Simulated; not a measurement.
**C on a Pb(100) slab cut from the Fm-3m phase: an adsorbate moved over the surface**

Method: DFT PBE, scalar-relativistic, plane waves, PAW.

### 1 The system as given

Symmetry: Fm-3m, No. 225, cubic system. The conventional cell has a = 5.041 Å, b = 5.041 Å, c = 5.041 Å, α = 90.00°, β = 90.00°, γ = 90.00°. Around Pb (site symmetry m-3m) lie 12 Pb at 3.56 Å.

Coordinates:

```cif
data_structure
_symmetry_space_group_name_H-M 'P 1'
_symmetry_Int_Tables_number 1
_cell_length_a 3.5648
_cell_length_b 3.5648
_cell_length_c 3.5648
_cell_angle_alpha 60.000
_cell_angle_beta 60.000
_cell_angle_gamma 60.000
_cell_volume 32.03
loop_
_atom_site_label
_atom_site_type_symbol
_atom_site_fract_x
_atom_site_fract_y
_atom_site_fract_z
_atom_site_occupancy
Pb1 Pb 0.00000 0.00000 0.00000 1
```

It is the result of an earlier relaxation at this level (volume 32.03 Å³/atom; gap on the mesh: none (metal)).

### 4 Setting up the map

Atoms count from 1 in the order of the input.

C is moved over the surface cell; relaxed at each place: the height of the adsorbate's atoms; substrate rigid; the origin of the map has the adsorbate above Pb9.

The axes are (1) position of C13 along the first surface vector, from above Pb9: 8 values from 0.000 to 0.875, periodic; (2) position of C13 along the second surface vector, from above Pb9: 8 values from 0.000 to 0.875, periodic.

Relaxed at each point: the height of the adsorbate's atoms; substrate rigid. Points are written as (first, second).

The two vectors of the plane (Å): (3.565, 0.000, 0.000); (0.000, 3.565, 0.000).

(The set-up runs are not shown.)

### 5 The run at (0/8, 0/8) of the map's two axes

The input, input.yaml:

```yaml
crystal:
  lattice:
    - [7.1295023335, 0.0, 0.0]
    - [0.0, 7.1295023335, 0.0]
    - [0.0, 0.0, 20.3170895684]
  atoms:
    - { symbol: Pb, position: [0.25, 0.25, 0.1968785926] }
    - { symbol: Pb, position: [0.25, 0.75, 0.1968785926] }
    - { symbol: Pb, position: [0.75, 0.25, 0.1968785926] }
    - { symbol: Pb, position: [0.75, 0.75, 0.1968785926] }
    - { symbol: Pb, position: [0.0, 0.0, 0.3154778686] }
    - { symbol: Pb, position: [0.0, 0.5, 0.3154778686] }
    - { symbol: Pb, position: [0.5, 0.0, 0.3154778686] }
    - { symbol: Pb, position: [0.5, 0.5, 0.3154778686] }
    - { symbol: Pb, position: [0.25, 0.25, 0.4339740463] }
    - { symbol: Pb, position: [0.25, 0.75, 0.4339740463] }
    - { symbol: Pb, position: [0.75, 0.25, 0.4339740463] }
    - { symbol: Pb, position: [0.75, 0.75, 0.4339740463] }
    - { symbol: C, position: [0.25, 0.25, 0.5432416652] }
basis:
  ecutwfc: 420
kpoints:
  mp_grid: { grid: [4, 4, 1] }
hamiltonian:
  xc: pbe
scf:
  occupations: { method: gaussian, width: 0.1 }
output:
  forces: true
  eigenvalues: true
relax:
  adjacent_minimum: "off"
  f_tol: 0.025
  max_steps: 16
  constraints:
    - { sites: [0, 1, 2, 3, 4, 5, 6, 7, 8, 9, 10, 11] }
    - { sites: [12], fix: xy }
efield:
  axis: 3
  dipole_correction: true
  ramp_width: 0.04
```

Launch:

```sh
$ dft run input.yaml --threads 4 --pin off --max-ram 12288MiB --backend cpu --events-out ev --progress --plain --runs-dir out
```

Q: Estimate wall time and peak memory on 4 threads of Intel Xeon at 2.50GHz (Skylake/Cascade Lake), shared host.

About 2.9 min, with a peak of 2.1 GiB.
